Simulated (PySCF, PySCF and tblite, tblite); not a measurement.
# C₆H₁₀F+: a path driven as rotation about a bond, and NMR exchange

Aim: the barrier and rate of rotation about a bond in C₆H₁₀F+ (`CC/C=C/[C+](C)F`), and what it does to NMR lines.

Computed with tblite 0.8.0 (tight binding) and PySCF 2.14.0 (DFT, with response routines of our own); each step states its level. Atoms count from 0 throughout.

## 1. The molecule as given

17 atoms, charge 1, multiplicity 1; geometry from: force field or distance geometry start.

Bonds of the start (Å): C0–C1 1.52, C0–H7 1.10, C0–H8 1.10, C0–H9 1.08, C1–C2 1.49, C1–H10 1.09, C1–H11 1.11, C2–C3 1.35, C2–H12 1.09, C3–C4 1.44, C3–H13 1.08, C4–C5 1.49, C4–F6 1.35, C5–H14 1.09, C5–H15 1.11, C5–H16 1.09.

## 2. GFN2-xTB relaxation, start minimum

The job: settings as JSON, then the geometry in Å.

```
{"job": {"xc": "GFN2-xTB", "basis": "xTB", "kind": "relax"}, "charge": 1, "multiplicity": 1}
C      2.404700     0.784600    -0.075300
C      1.960300    -0.643200    -0.355200
C      0.501600    -0.945900    -0.248200
C     -0.493300    -0.073000     0.037000
C     -1.881100    -0.462500     0.118700
C     -2.939500     0.530100     0.442000
F     -2.213600    -1.742000    -0.140600
H      1.945200     1.486600    -0.782700
H      2.130500     1.096600     0.940800
H      3.478800     0.875800    -0.167600
H      2.300100    -0.930500    -1.351800
H      2.483900    -1.310000     0.359900
H      0.225700    -1.980200    -0.443200
H     -0.270200     0.962300     0.250300
H     -3.920300     0.058300     0.446300
H     -2.768500     0.960300     1.449600
H     -2.951300     1.344800    -0.286800
```

The run is started by

```sh
> OMP_NUM_THREADS=1 python ens_run.py task.json out
```

One launch serves the whole session.

The log of the run:

```text
step      E/eV     max force
  0    -603.60179    2.293
  1    -603.73180    0.948
  2    -603.76998    0.531
  3    -603.79850    0.282
  4    -603.80505    0.237
  5    -603.81096    0.224
  6    -603.81530    0.144
  7    -603.81837    0.119
  8    -603.82001    0.100
  9    -603.82127    0.090
 10    -603.82233    0.080
 11    -603.82319    0.071
 12    -603.82390    0.072
 13    -603.82460    0.076
 14    -603.82529    0.067
 15    -603.82587    0.068
 16    -603.82630    0.053
 17    -603.82664    0.045
 18    -603.82690    0.047
 19    -603.82707    0.034
 20    -603.82719    0.025
 21    -603.82727    0.020
 22    -603.82733    0.019
 23    -603.82738    0.018
 24    -603.82742    0.014
 25    -603.82745    0.009
 26    -603.82746    0.009
 27    -603.82747    0.009
 28    -603.82748    0.009
 29    -603.82749    0.007
 30    -603.82750    0.006
 31    -603.82750    0.007
 32    -603.82751    0.009
 33    -603.82752    0.010
 34    -603.82753    0.011
 35    -603.82755    0.010
 36    -603.82756    0.011
 37    -603.82757    0.012
 38    -603.82759    0.011
 39    -603.82761    0.010
 40    -603.82762    0.007
 41    -603.82762    0.006
 42    -603.82762    0.006
 43    -603.82763    0.006
 44    -603.82763    0.006
 45    -603.82764    0.004
 46    -603.82764    0.003
 47    -603.74094    1.493
 48    -603.80569    0.689
 49    -603.82590    0.483
 50    -603.83046    0.230
 51    -603.83179    0.080
 52    -603.83212    0.041
 53    -603.83231    0.025
 54    -603.83238    0.018
 55    -603.83244    0.019
 56    -603.83250    0.023
 57    -603.83257    0.024
 58    -603.83264    0.020
 59    -603.83271    0.018
 60    -603.83277    0.024
 61    -603.83285    0.032
 62    -603.83295    0.031
 63    -603.83306    0.026
 64    -603.83318    0.025
 65    -603.83334    0.033
 66    -603.83356    0.051
 67    -603.83388    0.060
 68    -603.83431    0.060
 69    -603.83489    0.063
 70    -603.83570    0.093
 71    -603.83687    0.139
 72    -603.83841    0.165
 73    -603.83961    0.131
 74    -603.83772    0.334
 75    -603.84171    0.082
 76    -603.84225    0.055
 77    -603.84302    0.054
 78    -603.84340    0.047
 79    -603.84385    0.047
 80    -603.84423    0.057
 81    -603.84452    0.046
 82    -603.84480    0.041
 83    -603.84503    0.043
 84    -603.84539    0.038
 85    -603.84573    0.043
 86    -603.84626    0.049
 87    -603.84672    0.045
 88    -603.84714    0.055
 89    -603.84750    0.058
 90    -603.84776    0.071
 91    -603.84817    0.068
 92    -603.84849    0.051
 93    -603.84903    0.032
 94    -603.84923    0.036
 95    -603.84982    0.051
 96    -603.85018    0.047
 97    -603.85051    0.042
 98    -603.85077    0.036
 99    -603.85108    0.039
100    -603.85144    0.042
101    -603.85184    0.044
102    -603.85221    0.046
103    -603.85252    0.048
104    -603.85283    0.058
105    -603.85318    0.045
106    -603.85347    0.057
107    -603.85360    0.040
108    -603.85381    0.034
109    -603.85393    0.029
110    -603.85410    0.032
111    -603.85428    0.032
112    -603.85445    0.030
113    -603.85461    0.030
114    -603.85480    0.028
115    -603.85500    0.030
116    -603.85518    0.032
117    -603.85528    0.042
118    -603.85546    0.040
119    -603.85564    0.035
120    -603.85618    0.034
121    -603.85629    0.033
122    -603.85647    0.024
123    -603.85658    0.024
124    -603.85665    0.012
125    -603.85669    0.018
126    -603.85671    0.014
127    -603.85674    0.012
128    -603.85677    0.011
129    -603.85681    0.014
130    -603.85684    0.014
131    -603.85688    0.012
132    -603.85691    0.015
133    -603.85693    0.014
134    -603.85695    0.013
135    -603.85697    0.011
136    -603.85701    0.013
137    -603.85705    0.016
138    -603.85710    0.019
139    -603.85715    0.017
140    -603.85718    0.013
141    -603.85722    0.013
142    -603.85725    0.010
143    -603.85727    0.013
144    -603.85729    0.012
145    -603.85730    0.009
146    -603.85731    0.005
147    -603.85731    0.005
148    -603.85732    0.005
149    -603.85732    0.006
150    -603.85733    0.005
151    -603.85733    0.005
152    -603.85734    0.005
153    -603.85734    0.008
154    -603.85735    0.009
155    -603.85735    0.006
156    -603.85736    0.006
157    -603.85736    0.009
158    -603.85737    0.012
159    -603.85739    0.012
160    -603.85740    0.012
161    -603.85741    0.009
162    -603.85741    0.006
163    -603.85742    0.005
164    -603.85742    0.005
165    -603.85742    0.004
166    -603.85743    0.004
167    -603.85743    0.003
168    -603.85743    0.003
169    -603.85743    0.003
```

Relaxing gained 0.256 eV and moved the atoms by 0.42 Å on average (rms).

## 3. Relaxed scan, rotation

The job: settings as JSON, then the geometry in Å.

```
{"job": {"xc": "GFN2-xTB", "basis": "xTB", "coordinate": [["t", [2, 3, 4, 5], 0.25], ["t", [2, 3, 4, 6], 0.25], ["t", [13, 3, 4, 5], 0.25], ["t", [13, 3, 4, 6], 0.25]], "kind": "drive"}, "charge": 1, "multiplicity": 1}
C      2.402588     0.749265     0.025160
C      1.926412    -0.639986    -0.357837
C      0.504498    -0.912009    -0.315806
C     -0.478166    -0.014259     0.048467
C     -1.823070    -0.347403     0.065926
C     -2.926090     0.525423     0.430789
F     -2.166186    -1.566227    -0.276705
H      1.986634     1.504582    -0.637177
H      2.129925     0.990889     1.049563
H      3.484667     0.798342    -0.051841
H      2.278742    -0.907151    -1.367185
H      2.420243    -1.404878     0.263170
H      0.198530    -1.915009    -0.598283
H     -0.214140     0.992608     0.335189
H     -3.494307     0.075851     1.252768
H     -2.599256     1.523363     0.703198
H     -3.645174     0.573697    -0.394552
```

The log of the run:

```text
point  coordinate     E/eV
  0    -75.800     -603.81058
  1    -61.300     -603.70017
  2    -46.800     -603.51324
  3    -32.000     -603.28151
  4    -16.500     -603.05397
  5      0.100     -602.92921
  6     16.800     -603.07488
  7     32.100     -603.29458
  8     46.800     -603.50602
  9     61.200     -603.66355
 10     75.600     -603.75086
 11     90.100     -603.77678
```

The highest point is number 5, 20.3 kcal/mol above the first.

## 4. Nudged elastic band, leg 1

Changed since step 3:

```diff
@@ -1,2 +1,2 @@
-{"job": {"xc": "GFN2-xTB", "basis": "xTB", "coordinate": [["t", [2, 3, 4, 5], 0.25], ["t", [2, 3, 4, 6], 0.25], ["t", [13, 3, 4, 5], 0.25], ["t", [13, 3, 4, 6], 0.25]], "kind": "drive"}, "charge": 1, "multiplicity": 1}
+{"job": {"xc": "GFN2-xTB", "basis": "xTB", "kind": "neb"}, "charge": 1, "multiplicity": 1}
 C      2.402588     0.749265     0.025160
```

The log of the run:

```text
image   E - E0 / eV
  0       0.0000
  1       0.0794
  2       0.4217
  3       0.9361
  4       0.3350
  5       0.1236
  6       0.0798
```

The highest point is number 3, 21.6 kcal/mol above the first.

## 5. Saddle search, leg 1

The job: settings as JSON, then the geometry in Å.

```
{"job": {"xc": "GFN2-xTB", "basis": "xTB", "kind": "saddle"}, "charge": 1, "multiplicity": 1}
C      2.376389     0.638625     0.167038
C      1.836048    -0.502583    -0.679058
C      0.389459    -0.771573    -0.523450
C     -0.397627    -0.153081     0.357499
C     -1.776484    -0.314498     0.662732
C     -2.860542     0.430142     0.071898
F     -2.101380    -1.190312     1.562923
H      1.885916     1.576289    -0.088065
H      2.256655     0.432412     1.229354
H      3.439776     0.765842    -0.018146
H      2.039051    -0.316674    -1.737664
H      2.359817    -1.431324    -0.426657
H     -0.033416    -1.512832    -1.189223
H      0.066948     0.613857     0.989976
H     -3.713788     0.542409     0.744668
H     -2.537552     1.376852    -0.356988
H     -3.229270    -0.183552    -0.766840
```

The log of the run:

```text
step      E/eV     max force
  0    -602.92134   0.0681
  1    -602.92730   0.1422
  2    -602.92541   0.0551
  3    -602.92753   0.0656
  4    -602.92915   0.1058
  5    -602.93077   0.1155
  6    -602.93250   0.0701
  7    -602.93345   0.1458
  8    -602.93329   0.0374
  9    -602.93402   0.0602
 10    -602.93460   0.0664
 11    -602.93514   0.0367
 12    -602.93531   0.0262
 13    -602.93540   0.0129
 14    -602.93541   0.0054
 15    -602.93542   0.0014
lowest wavenumbers (cm-1): -477.1 77.6 102.7 128.1 129.7 240.7
```

Point group C1; 1 imaginary mode, 477i cm⁻¹, carried by H13, C2, H12. Steps downhill from it reached both ends.

## 6. Shieldings, start: B3LYP/pcSseg-1

The job: settings as JSON, then the geometry in Å.

```
{"job": {"kind": "nmr", "xc": "B3LYP", "basis": "pcSseg-1", "pop": false}, "charge": 1, "multiplicity": 1}
C      2.402588     0.749265     0.025160
C      1.926412    -0.639986    -0.357837
C      0.504498    -0.912009    -0.315806
C     -0.478166    -0.014259     0.048467
C     -1.823070    -0.347403     0.065926
C     -2.926090     0.525423     0.430789
F     -2.166186    -1.566227    -0.276705
H      1.986634     1.504582    -0.637177
H      2.129925     0.990889     1.049563
H      3.484667     0.798342    -0.051841
H      2.278742    -0.907151    -1.367185
H      2.420243    -1.404878     0.263170
H      0.198530    -1.915009    -0.598283
H     -0.214140     0.992608     0.335189
H     -3.494307     0.075851     1.252768
H     -2.599256     1.523363     0.703198
H     -3.645174     0.573697    -0.394552
```

The log of the run:

```text
coarse grid: 13808 points
cycle   1  E = -334.0348472279  dE =  1.053e+00  |g| = 6.268e-01  |ddm| = 3.595e+00
cycle   2  E = -333.9241512549  dE =  1.107e-01  |g| = 9.811e-01  |ddm| = 1.160e+00
cycle   3  E = -334.1139496330  dE = -1.898e-01  |g| = 1.376e-01  |ddm| = 6.960e-01
cycle   4  E = -334.1179294847  dE = -3.980e-03  |g| = 6.401e-02  |ddm| = 1.588e-01
cycle   5  E = -334.1189711066  dE = -1.042e-03  |g| = 1.657e-02  |ddm| = 5.655e-02
cycle   6  E = -334.1190237887  dE = -5.268e-05  |g| = 5.521e-03  |ddm| = 1.584e-02
cycle   7  E = -334.1190300205  dE = -6.232e-06  |g| = 1.414e-03  |ddm| = 5.867e-03
final grid: 132576 points
cycle   8  E = -334.1779608902  dE = -4.468e-05  |g| = 7.760e-03  |ddm| = 4.359e-02
cycle   9  E = -334.1779485624  dE =  1.233e-05  |g| = 1.127e-02  |ddm| = 1.397e-02
cycle  10  E = -334.1779738641  dE = -2.530e-05  |g| = 1.609e-03  |ddm| = 9.181e-03
cycle  11  E = -334.1779743214  dE = -4.573e-07  |g| = 2.069e-04  |ddm| = 1.404e-03
cycle  12  E = -334.1779743275  dE = -6.117e-09  |g| = 1.261e-04  |ddm| = 2.681e-04
cycle  13  E = -334.1779743314  dE = -3.819e-09  |g| = 4.689e-05  |ddm| = 1.285e-04
cycle  14  E = -334.1779743319  dE = -5.602e-10  |g| = 1.040e-05  |ddm| = 4.430e-05
converged SCF energy = -334.1779743319

GIAO shielding tensors (ppm)
atom      isotropic    diamagn.    paramagn.     s11        s22        s33       span
  0 C      171.831     248.696     -76.865    164.713    169.804    180.975     16.262
  1 C      134.911     251.445    -116.533    100.606    146.382    157.745     57.139
  2 C      -50.353     258.381    -308.734   -192.824   -116.232    157.996    350.821
  3 C       52.481     261.935    -209.454    -49.813     59.842    147.413    197.226
  4 C      -48.404     252.205    -300.609   -184.407    -25.798     64.992    249.399
  5 C      152.419     251.156     -98.737    128.949    148.785    179.523     50.574
  6 F      115.155     476.353    -361.198    -82.662     17.231    410.897    493.559
  7 H       30.308      31.053      -0.745     26.517     28.380     36.026      9.509
  8 H       30.307      31.049      -0.742     26.502     28.413     36.006      9.504
  9 H       29.760      26.221       3.538     24.943     27.580     36.756     11.813
 10 H       27.807      27.754       0.053     23.268     26.845     33.309     10.041
 11 H       27.816      27.725       0.091     23.278     26.843     33.326     10.048
 12 H       21.656      32.707     -11.051     15.545     21.237     28.186     12.640
 13 H       24.469      36.236     -11.767     20.515     22.008     30.885     10.370
 14 H       28.194      24.926       3.267     24.689     26.057     33.836      9.148
 15 H       28.593      29.671      -1.079     24.635     28.154     32.989      8.354
 16 H       28.195      24.953       3.242     24.680     26.072     33.833      9.153
```

Wall time 18 s (1 thread of INTEL XEON PLATINUM 8581C at 2.30GHz, shared host); peak memory 0.76 GiB.

In short: HOMO -13.56 eV, LUMO -8.68 eV.

[end of part 1 of 2]

Hardware for the timed runs behind this: one thread of Intel Xeon Platinum 8581C. The machines were shared with other jobs.
